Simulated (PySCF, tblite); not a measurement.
# C₃H₆N₂Se, a cluster of ions as drawn: infrared bands, interaction energy, NMR shifts, spin-spin couplings, core binding energies and electronic excitations, part 3 of 4

tblite 0.8.0 and PySCF 2.14.0. Atoms count from 0, parts from 1. Earlier steps stand in the parts before.

## (7) Core holes by ΔSCF: SCAN, X2C

What the job is given:

```
{"job": {"kind": "xps", "holes": 3}, "charge": 0, "multiplicity": 1, "parts": [{"atoms": "0-6", "charge": -1, "multiplicity": 1}, {"atoms": "7-11", "charge": 1, "multiplicity": 1}]}
C      0.317549    -0.380603     0.741346
C     -0.525186     0.103861    -0.173570
Se    -2.357641    -0.472254    -0.312274
C     -0.147035     1.075097    -1.116975
N      0.112526     1.865178    -1.908609
H      1.338690    -0.041459     0.798062
H      0.001777    -1.126633     1.451551
N     -2.918780     1.573725    -2.764064
H     -2.680545     0.410970    -1.454350
H     -1.991833     1.932286    -2.969309
H     -3.315356     1.198438    -3.616938
H     -3.495853     2.345824    -2.453467
```

Level: delta-SCF UKS SCAN, pcX-2 on the ionised atom, pcseg-1 elsewhere, spin-free X2C.

What it wrote:

```text
ground state, core basis on atom 1 (C), 158 functions
  cycle   1  E = -2650.72806912  |g| = 5.30e-01
  cycle   2  E = -2650.58474441  |g| = 9.46e-01
  cycle   3  E = -2650.76796243  |g| = 3.26e-01
  cycle   4  E = -2650.79295972  |g| = 6.81e-02
  cycle   5  E = -2650.79387379  |g| = 3.23e-02
  cycle   6  E = -2650.79414148  |g| = 1.57e-02
  cycle   7  E = -2650.79420763  |g| = 2.92e-03
  cycle   8  E = -2650.79421071  |g| = 1.43e-03
  cycle   9  E = -2650.79420771  |g| = 3.65e-04
  E(ground) = -2650.81413274 Eh
hole in C 1s of atom 1
  cycle   1  E = -2639.47670615  |g| = 1.52e+00
  cycle   2  E = -2636.10557576  |g| = 2.72e+00
  cycle   3  E = -2639.40472965  |g| = 1.08e+00
  cycle   4  E = -2639.91366929  |g| = 5.54e-01
  cycle   5  E = -2640.00414632  |g| = 3.64e-01
  cycle   6  E = -2640.05970564  |g| = 1.15e-01
  cycle   7  E = -2640.06339404  |g| = 6.64e-02
  cycle   8  E = -2640.06630659  |g| = 2.23e-02
  cycle   9  E = -2640.06679303  |g| = 1.03e-02
  cycle  10  E = -2640.06702726  |g| = 7.89e-03
  cycle  11  E = -2640.06728218  |g| = 7.32e-03
  cycle  12  E = -2640.06741086  |g| = 4.07e-03
  cycle  13  E = -2640.06742448  |g| = 1.60e-03
  cycle  14  E = -2640.06743309  |g| = 7.35e-04
  cycle  15  E = -2640.06743344  |g| = 3.63e-04
  E(ion) = -2640.08682796 Eh   <S^2> = 0.8848   hole on atom = 1.000   binding energy = 291.905 eV
ground state, core basis on atom 4 (N), 158 functions
  cycle   1  E = -2650.80296209  |g| = 7.39e-02
  cycle   2  E = -2650.80272219  |g| = 3.75e-02
  cycle   3  E = -2650.80195765  |g| = 6.87e-02
  cycle   4  E = -2650.80302859  |g| = 9.42e-03
  cycle   5  E = -2650.80305256  |g| = 3.16e-03
  cycle   6  E = -2650.80305511  |g| = 6.29e-04
  cycle   7  E = -2650.80305426  |g| = 1.56e-04
  E(ground) = -2650.82118416 Eh
hole in N 1s of atom 4
  cycle   1  E = -2635.21034520  |g| = 1.85e+00
  cycle   2  E = -2631.34189137  |g| = 2.76e+00
  cycle   3  E = -2635.23899063  |g| = 1.02e+00
  cycle   4  E = -2635.70881645  |g| = 7.29e-01
  cycle   5  E = -2635.86744664  |g| = 3.61e-01
  cycle   6  E = -2635.91058390  |g| = 1.55e-01
  cycle   7  E = -2635.92308206  |g| = 8.99e-02
  cycle   8  E = -2635.92880857  |g| = 2.91e-02
  cycle   9  E = -2635.92937638  |g| = 1.11e-02
  cycle  10  E = -2635.92951553  |g| = 6.06e-03
  cycle  11  E = -2635.92964184  |g| = 5.69e-03
  cycle  12  E = -2635.92973366  |g| = 5.37e-03
  cycle  13  E = -2635.92986155  |g| = 4.53e-03
  cycle  14  E = -2635.92995302  |g| = 2.36e-03
  cycle  15  E = -2635.92996929  |g| = 1.02e-03
  cycle  16  E = -2635.92997580  |g| = 5.24e-04
  cycle  17  E = -2635.92997662  |g| = 5.29e-04
  cycle  18  E = -2635.92997613  |g| = 3.15e-04
  E(ion) = -2635.94836048 Eh   <S^2> = 0.8967   hole on atom = 1.000   binding energy = 404.710 eV
ground state, core basis on atom 7 (N), 158 functions
  cycle   1  E = -2650.80084733  |g| = 7.30e-02
  cycle   2  E = -2650.80081292  |g| = 1.91e-02
  cycle   3  E = -2650.80068971  |g| = 2.96e-02
  cycle   4  E = -2650.80089065  |g| = 5.10e-03
  cycle   5  E = -2650.80089772  |g| = 1.37e-03
  cycle   6  E = -2650.80089794  |g| = 7.13e-04
  cycle   7  E = -2650.80089865  |g| = 1.19e-04
  E(ground) = -2650.81865381 Eh
hole in N 1s of atom 7
  cycle   1  E = -2635.20134038  |g| = 1.85e+00
  cycle   2  E = -2633.24724608  |g| = 2.32e+00
  cycle   3  E = -2635.58237046  |g| = 7.29e-01
  cycle   4  E = -2635.68438153  |g| = 6.29e-01
  cycle   5  E = -2635.83739701  |g| = 3.16e-01
  cycle   6  E = -2635.88156700  |g| = 8.83e-02
  cycle   7  E = -2635.88499847  |g| = 2.95e-02
  cycle   8  E = -2635.88537202  |g| = 1.81e-02
  cycle   9  E = -2635.88556416  |g| = 3.69e-03
  cycle  10  E = -2635.88556936  |g| = 1.15e-03
  cycle  11  E = -2635.88557033  |g| = 7.76e-04
  cycle  12  E = -2635.88557093  |g| = 2.27e-04
  E(ion) = -2635.90325326 Eh   <S^2> = 0.7638   hole on atom = 1.000   binding energy = 405.869 eV

== part 1 alone, relaxed ==
ground state, core basis on atom 1 (C), 124 functions
  cycle   1  E = -2593.62851388  |g| = 5.14e-01
  cycle   2  E = -2593.50689623  |g| = 8.17e-01
  cycle   3  E = -2593.66647620  |g| = 3.84e-01
  cycle   4  E = -2593.71114329  |g| = 6.24e-02
  cycle   5  E = -2593.71177879  |g| = 3.89e-02
  cycle   6  E = -2593.71219536  |g| = 1.69e-02
  cycle   7  E = -2593.71227240  |g| = 3.69e-03
  cycle   8  E = -2593.71227417  |g| = 4.03e-03
  cycle   9  E = -2593.71227726  |g| = 3.91e-04
  E(ground) = -2593.72755738 Eh
hole in C 1s of atom 1
  cycle   1  E = -2582.58545723  |g| = 1.52e+00
  cycle   2  E = -2580.17609665  |g| = 2.52e+00
  cycle   3  E = -2582.58029215  |g| = 9.74e-01
  cycle   4  E = -2582.90464822  |g| = 6.68e-01
  cycle   5  E = -2583.14279981  |g| = 2.11e-01
  cycle   6  E = -2583.12090289  |g| = 2.69e-01
  cycle   7  E = -2583.17272523  |g| = 5.18e-02
  cycle   8  E = -2583.17450574  |g| = 1.84e-02
  cycle   9  E = -2583.17514708  |g| = 1.23e-02
  cycle  10  E = -2583.17543792  |g| = 1.15e-02
  cycle  11  E = -2583.17609435  |g| = 1.03e-02
  cycle  12  E = -2583.17706295  |g| = 1.22e-02
  cycle  13  E = -2583.17716114  |g| = 4.27e-03
  cycle  14  E = -2583.17724248  |g| = 2.81e-03
  cycle  15  E = -2583.17725104  |g| = 2.00e-03
  cycle  16  E = -2583.17724765  |g| = 2.38e-03
  cycle  17  E = -2583.17724838  |g| = 2.19e-03
  cycle  18  E = -2583.17725100  |g| = 1.27e-03
  cycle  19  E = -2583.17725225  |g| = 4.54e-04
  E(ion) = -2583.19245854 Eh   <S^2> = 1.0352   hole on atom = 1.000   binding energy = 286.675 eV
ground state, core basis on atom 4 (N), 124 functions
  cycle   1  E = -2593.72207669  |g| = 7.43e-02
  cycle   2  E = -2593.72174378  |g| = 4.26e-02
  cycle   3  E = -2593.72080337  |g| = 7.52e-02
  cycle   4  E = -2593.72217305  |g| = 5.15e-03
  cycle   5  E = -2593.72217837  |g| = 3.11e-03
  cycle   6  E = -2593.72217694  |g| = 7.32e-04
  cycle   7  E = -2593.72217934  |g| = 1.87e-04
  E(ground) = -2593.73560412 Eh
hole in N 1s of atom 4
  cycle   1  E = -2578.30481910  |g| = 1.85e+00
  cycle   2  E = -2574.35327478  |g| = 2.74e+00
  cycle   3  E = -2578.22049827  |g| = 1.06e+00
  cycle   4  E = -2578.66474095  |g| = 7.81e-01
  cycle   5  E = -2578.80290400  |g| = 5.40e-01
  cycle   6  E = -2578.99162172  |g| = 2.51e-01
  cycle   7  E = -2579.01937444  |g| = 1.27e-01
  cycle   8  E = -2579.02568535  |g| = 7.56e-02
  cycle   9  E = -2579.03050746  |g| = 1.43e-02
  cycle  10  E = -2579.03067464  |g| = 6.43e-03
  cycle  11  E = -2579.03072418  |g| = 4.25e-03
  cycle  12  E = -2579.03077567  |g| = 4.42e-03
  cycle  13  E = -2579.03070663  |g| = 2.84e-03
  cycle  14  E = -2579.03066756  |g| = 1.20e-03
  cycle  15  E = -2579.03066867  |g| = 5.52e-04
  cycle  16  E = -2579.03066859  |g| = 3.57e-04
  E(ion) = -2579.04456234 Eh   <S^2> = 0.8050   hole on atom = 1.000   binding energy = 399.764 eV

== part 2 alone, relaxed ==
ground state, core basis on atom 0 (N), 65 functions
  cycle   1  E = -56.91080856  |g| = 1.30e-01
  cycle   2  E = -56.91370840  |g| = 7.54e-02
  cycle   3  E = -56.91437786  |g| = 4.31e-02
  cycle   4  E = -56.91472728  |g| = 1.68e-03
  cycle   5  E = -56.91472787  |g| = 2.02e-04
  E(ground) = -56.91403405 Eh
hole in N 1s of atom 0
  cycle   1  E = -40.95402145  |g| = 1.84e+00
  cycle   2  E = -40.71070016  |g| = 1.78e+00
  cycle   3  E = -41.57278144  |g| = 2.68e-01
  cycle   4  E = -41.59084591  |g| = 1.70e-02
  cycle   5  E = -41.59092554  |g| = 4.57e-03
  cycle   6  E = -41.59093802  |g| = 1.75e-03
  cycle   7  E = -41.59093966  |g| = 3.30e-04
  E(ion) = -41.58984090 Eh   <S^2> = 0.7633   hole on atom = 1.000   binding energy = 416.993 eV
```

Wall time 48 s (1 thread of Arm Neoverse V1, shared host); peak memory 0.41 GiB.

The holes in one table. −ε is the ground-state orbital energy:

```csv
hole,stands for,ΔSCF (eV),−ε (eV),⟨S²⟩
C1s on C1,C1,291.90 (doubtful),275.6,0.885
N1s on N4,N4,404.71 (doubtful),386.1,0.897
N1s on N7,N7,405.87,386.3,0.764
```

Doubtful: the ion did not converge, its hole moved, or its ⟨S²⟩ is well above 0.75.

## (8) NMR shieldings: OPBE/6-31G*

The job, as its differences from that of step 7:

```diff
@@ -1,2 +1,2 @@
-{"job": {"kind": "xps", "holes": 3}, "charge": 0, "multiplicity": 1, "parts": [{"atoms": "0-6", "charge": -1, "multiplicity": 1}, {"atoms": "7-11", "charge": 1, "multiplicity": 1}]}
+{"job": {"kind": "nmr", "xc": "OPBE", "basis": "6-31G*", "pop": false, "scf": {"damp": 0.1}}, "charge": 0, "multiplicity": 1, "parts": [{"atoms": "0-6", "charge": -1, "multiplicity": 1}, {"atoms": "7-11", "charge": 1, "multiplicity": 1}]}
 C      0.317549    -0.380603     0.741346
```

Level: GIAO OPBE/6-31G* NMR shielding, non-relativistic, gas phase.

What it wrote:

```text
damping 0.10 in the first 6 cycles
final grid: 100920 points
cycle   1  E = -2629.1571182777  dE = -3.373e-01  |g| = 5.368e-01  |ddm| = 3.670e+00
cycle   2  E = -2629.0452152513  dE =  1.119e-01  |g| = 8.893e-01  |ddm| = 1.273e+00
cycle   3  E = -2628.3935852381  dE =  6.516e-01  |g| = 1.857e+00  |ddm| = 2.109e+00
cycle   4  E = -2622.5286704427  dE =  5.865e+00  |g| = 4.004e+00  |ddm| = 6.871e+00
cycle   5  E = -2595.5215609354  dE =  2.701e+01  |g| = 7.283e+00  |ddm| = 3.687e+01
cycle   6  E = -2553.3708719569  dE =  4.215e+01  |g| = 1.043e+01  |ddm| = 3.871e+01
cycle   7  E = -2176.2920971301  dE =  3.771e+02  |g| = 1.685e+01  |ddm| = 3.982e+01
cycle   8  E = -2612.2133941792  dE = -4.359e+02  |g| = 8.557e+00  |ddm| = 3.625e+01
cycle   9  E = -2608.9931481546  dE =  3.220e+00  |g| = 6.251e+00  |ddm| = 5.289e+01
cycle  10  E = -2604.8672642273  dE =  4.126e+00  |g| = 6.562e+00  |ddm| = 6.233e+01
cycle  11  E = -2627.9993116724  dE = -2.313e+01  |g| = 2.055e+00  |ddm| = 3.253e+01
cycle  12  E = -2628.5211266086  dE = -5.218e-01  |g| = 1.747e+00  |ddm| = 2.981e+00
cycle  13  E = -2628.8479710195  dE = -3.268e-01  |g| = 1.267e+00  |ddm| = 2.218e+00
cycle  14  E = -2629.1975629344  dE = -3.496e-01  |g| = 3.457e-01  |ddm| = 9.249e-01
cycle  15  E = -2629.2167876693  dE = -1.922e-02  |g| = 2.075e-01  |ddm| = 3.921e-01
cycle  16  E = -2629.2249857060  dE = -8.198e-03  |g| = 8.488e-02  |ddm| = 2.147e-01
cycle  17  E = -2629.2260745567  dE = -1.089e-03  |g| = 5.516e-02  |ddm| = 1.351e-01
cycle  18  E = -2629.2269440991  dE = -8.695e-04  |g| = 1.137e-02  |ddm| = 6.189e-02
cycle  19  E = -2629.2269728120  dE = -2.871e-05  |g| = 2.863e-03  |ddm| = 1.169e-02
cycle  20  E = -2629.2269753991  dE = -2.587e-06  |g| = 1.247e-03  |ddm| = 5.918e-03
cycle  21  E = -2629.2269758873  dE = -4.882e-07  |g| = 2.908e-04  |ddm| = 1.749e-03
cycle  22  E = -2629.2269759080  dE = -2.071e-08  |g| = 9.502e-05  |ddm| = 4.097e-04
cycle  23  E = -2629.2269759095  dE = -1.436e-09  |g| = 5.148e-05  |ddm| = 1.732e-04
cycle  24  E = -2629.2269759101  dE = -5.994e-10  |g| = 2.734e-05  |ddm| = 7.342e-05
converged SCF energy = -2629.2269759101

GIAO shielding tensors (ppm)
atom      isotropic    diamagn.    paramagn.     s11        s22        s33       span
  0 C       74.887     257.995    -183.108    -26.924     83.290    168.294    195.219
  1 C       84.428     255.705    -171.277      0.835     92.295    160.153    159.319
  2 Se    1662.287    2998.822   -1336.536   1081.912   1631.282   2273.666   1191.753
  3 C       88.640     258.248    -169.608    -17.251     -1.112    284.283    301.534
  4 N        4.708     341.583    -336.875   -103.798    -97.762    215.683    319.481
  5 H       26.374      31.361      -4.987     22.009     25.623     31.489      9.480
  6 H       26.593      30.599      -4.006     23.051     24.942     31.786      8.735
  7 N      244.687     322.134     -77.447    232.337    244.211    257.514     25.177
  8 H       21.177      24.600      -3.422      7.591     13.136     42.805     35.214
  9 H       30.100      29.206       0.894     22.744     27.931     39.625     16.881
 10 H       32.200      28.651       3.549     26.983     27.936     41.681     14.698
 11 H       32.259      28.961       3.298     27.051     28.486     41.239     14.187

== part 1 alone, relaxed ==
damping 0.10 in the first 6 cycles
final grid: 68440 points
cycle   1  E = -2572.0763543776  dE = -3.297e-01  |g| = 4.976e-01  |ddm| = 3.289e+00
cycle   2  E = -2572.0198077562  dE =  5.655e-02  |g| = 7.327e-01  |ddm| = 1.929e+00
cycle   3  E = -2571.5946356210  dE =  4.252e-01  |g| = 1.493e+00  |ddm| = 2.405e+00
cycle   4  E = -2568.3196393598  dE =  3.275e+00  |g| = 3.637e+00  |ddm| = 7.780e+00
cycle   5  E = -2554.2605720373  dE =  1.406e+01  |g| = 6.419e+00  |ddm| = 7.060e+01
cycle   6  E = -2396.9618416900  dE =  1.573e+02  |g| = 1.689e+01  |ddm| = 7.137e+01
cycle   7  E = -2354.9197310604  dE =  4.204e+01  |g| = 8.368e+00  |ddm| = 2.953e+01
cycle   8  E = -2111.3189236725  dE =  2.436e+02  |g| = 1.640e+01  |ddm| = 3.201e+01
cycle   9  E = -2424.7364480858  dE = -3.134e+02  |g| = 1.131e+01  |ddm| = 2.945e+01
cycle  10  E = -2557.4118591512  dE = -1.327e+02  |g| = 5.320e+00  |ddm| = 2.638e+01
cycle  11  E = -2563.3981381439  dE = -5.986e+00  |g| = 7.137e+00  |ddm| = 1.947e+01
cycle  12  E = -2568.7522177610  dE = -5.354e+00  |g| = 6.320e+00  |ddm| = 1.663e+01
cycle  13  E = -2567.0402336478  dE =  1.712e+00  |g| = 5.356e+00  |ddm| = 5.926e+00
cycle  14  E = -2570.5340414446  dE = -3.494e+00  |g| = 3.762e+00  |ddm| = 3.752e+00
cycle  15  E = -2571.6799566015  dE = -1.146e+00  |g| = 1.735e+00  |ddm| = 3.478e+00
cycle  16  E = -2571.1899692999  dE =  4.900e-01  |g| = 1.865e+00  |ddm| = 2.846e+00
cycle  17  E = -2572.1514150659  dE = -9.614e-01  |g| = 1.809e-01  |ddm| = 2.294e+00
cycle  18  E = -2572.1547631904  dE = -3.348e-03  |g| = 1.307e-01  |ddm| = 4.819e-01
cycle  19  E = -2572.1607501899  dE = -5.987e-03  |g| = 4.112e-02  |ddm| = 2.771e-01
cycle  20  E = -2572.1612837892  dE = -5.336e-04  |g| = 5.928e-03  |ddm| = 6.085e-02
cycle  21  E = -2572.1612847559  dE = -9.668e-07  |g| = 5.311e-03  |ddm| = 1.136e-02
cycle  22  E = -2572.1612934105  dE = -8.655e-06  |g| = 6.601e-04  |ddm| = 6.237e-03
cycle  23  E = -2572.1612935319  dE = -1.214e-07  |g| = 2.517e-04  |ddm| = 1.363e-03
cycle  24  E = -2572.1612935499  dE = -1.803e-08  |g| = 6.334e-05  |ddm| = 3.888e-04
cycle  25  E = -2572.1612935509  dE = -1.001e-09  |g| = 1.419e-05  |ddm| = 8.786e-05
cycle  26  E = -2572.1612935510  dE = -4.366e-11  |g| = 4.718e-06  |ddm| = 2.503e-05
converged SCF energy = -2572.1612935510

GIAO shielding tensors (ppm)
atom      isotropic    diamagn.    paramagn.     s11        s22        s33       span
  0 C       87.144     257.976    -170.832    -11.950    121.184    152.198    164.148
  1 C       68.355     251.488    -183.133    -34.926     74.272    165.718    200.644
  2 Se    1542.859    3000.941   -1458.083   1011.406   1511.907   2105.264   1093.859
  3 C       86.349     255.960    -169.610    -25.479      2.248    282.279    307.758
  4 N       27.816     344.668    -316.851    -72.469    -51.947    207.865    280.334
  5 H       27.263      32.187      -4.924     22.633     26.003     33.152     10.519
  6 H       26.988      31.328      -4.340     24.449     25.524     30.990      6.541

== part 2 alone, relaxed ==
damping 0.10 in the first 6 cycles
final grid: 32480 points
cycle   1  E = -56.8706659100  dE =  2.002e-01  |g| = 1.024e-01  |ddm| = 1.546e+00
cycle   2  E = -56.8724215715  dE = -1.756e-03  |g| = 6.833e-02  |ddm| = 1.191e-01
cycle   3  E = -56.8718873861  dE =  5.342e-04  |g| = 8.552e-02  |ddm| = 9.090e-02
cycle   4  E = -56.8710518853  dE =  8.355e-04  |g| = 1.059e-01  |ddm| = 1.119e-01
cycle   5  E = -56.8697803836  dE =  1.272e-03  |g| = 1.319e-01  |ddm| = 1.389e-01
cycle   6  E = -56.8653027557  dE =  4.478e-03  |g| = 1.958e-01  |ddm| = 1.920e-01
cycle   7  E = -56.8555445587  dE =  9.758e-03  |g| = 2.931e-01  |ddm| = 2.849e-01
cycle   8  E = -56.8734160134  dE = -1.787e-02  |g| = 1.299e-03  |ddm| = 1.689e-01
cycle   9  E = -56.8734164246  dE = -4.112e-07  |g| = 6.062e-05  |ddm| = 1.351e-03
cycle  10  E = -56.8734164253  dE = -7.499e-10  |g| = 1.027e-06  |ddm| = 4.552e-05
converged SCF energy = -56.8734164253

GIAO shielding tensors (ppm)
atom      isotropic    diamagn.    paramagn.     s11        s22        s33       span
  0 N      242.588     324.181     -81.593    242.585    242.586    242.593      0.008
  1 H       27.553      26.137       1.416     22.920     22.920     36.818     13.897
  2 H       27.554      26.138       1.416     22.921     22.922     36.819     13.898
  3 H       27.554      26.138       1.416     22.921     22.921     36.818     13.897
  4 H       27.551      26.135       1.416     22.919     22.919     36.815     13.896
```

Wall time 42 s (1 thread of Arm Neoverse V1, shared host); peak memory 0.6 GiB.

In short: σ C0 74.9, C1 84.4, C3 88.6, Se2 1662, H8 21.18, H5 26.37 ppm.

[end of part 3 of 4]
